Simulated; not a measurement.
# FeSb: the cost of one run

Computed with an electronic-structure code (DFT PBE, scalar-relativistic, plane waves, PAW, unless a step's input says otherwise).

The COD entry's cell or inner coordinates are ideal or old and differ from later refinements, so a difference from it is no clean test against experiment.

### Step 1. The structure to begin with

It takes space group P-6m2 (No. 187, hexagonal). Conventional cell: a = 4.035 Å, b = 4.035 Å, c = 5.006 Å, α = 90.00°, β = 90.00°, γ = 120.00°. Around Fe (site symmetry 3m) lie 2 Fe at 2.46 to 2.55 Å and 6 Sb at 2.63 to 2.66 Å. Sb (site symmetry -6m2) is surrounded by 6 Fe at 2.63 Å. Sb (site symmetry -6m2) has 6 Fe at 2.66 Å as nearest neighbours.

As a file:

```xyz
8
Lattice="4.0353 0.0000 0.0000 -2.0177 3.4947 0.0000 0.0000 0.0000 10.0120" Properties=species:S:1:pos:R:3 pbc="T T T"
Fe    0.0000    0.0000    0.0231
Fe    0.0000    0.0000    2.4799
Sb    0.0000    2.3298    1.2515
Sb    2.0177    1.1649    3.7545
Fe    0.0000    0.0000    5.0291
Fe    0.0000    0.0000    7.4859
Sb    0.0000    2.3298    6.2575
Sb    2.0177    1.1649    8.7605
```

An earlier run at PBE left this cell at 17.649 Å³/atom and -0.02 GPa (12×12×4 mesh). The large moments point both ways and cancel.

### Step 2. Exchange couplings

input.yaml reads:

```yaml
crystal:
  lattice:
    - [4.0353004328, 0.0, 0.0]
    - [-2.0176502164, 3.4946726867, 0.0]
    - [0.0, 0.0, 10.011998683]
  atoms:
    - { symbol: Fe, position: [0.0, 0.0, 0.0023090593], spin: 1.55 }
    - { symbol: Fe, position: [0.0, 0.0, 0.2476909407], spin: 1.55 }
    - { symbol: Sb, position: [0.3333333333, 0.6666666667, 0.125] }
    - { symbol: Sb, position: [0.6666666667, 0.3333333333, 0.3750015262] }
    - { symbol: Fe, position: [0.0, 0.0, 0.5023107759], spin: -1.55 }
    - { symbol: Fe, position: [0.0, 0.0, 0.7476892241], spin: -1.55 }
    - { symbol: Sb, position: [0.3333333333, 0.6666666667, 0.625] }
    - { symbol: Sb, position: [0.6666666667, 0.3333333333, 0.8749984738] }
basis:
  ecutwfc: 420
  ecutrho_ratio: 4
kpoints:
  mp_grid: { grid: [12, 12, 4] }
hamiltonian:
  xc: pbe
scf:
  occupations: { method: fermi_dirac, width: 0.05 }
  lower_state_search: "off"
output:
  forces: true
  stress: true
  eigenvalues: true
  populations: true
  eigenstates:
    nscf_kmesh: { grid: [10, 10, 4] }
    top_band: c60
    exchange_couplings: { magnetic: [{ species: Fe }] }
magnetization:
  spin_polarized: true
checkpoint:
  read: start.run
  write: ck
  compress: false
  write_wavefunctions: false
  write_every: 100000
```

The run starts from a saved state of the same cell, the folder start.run.

The run is started by

```sh
dft run input.yaml --threads 4 --pin off --max-ram 10240MiB --backend cpu --events-out ev --progress --plain --runs-dir out
```

**Question.** How long does this run take on 4 threads of Arm Neoverse V1, shared host, and how much memory does it need?

About 33 min, with a peak of 3.9 GiB.
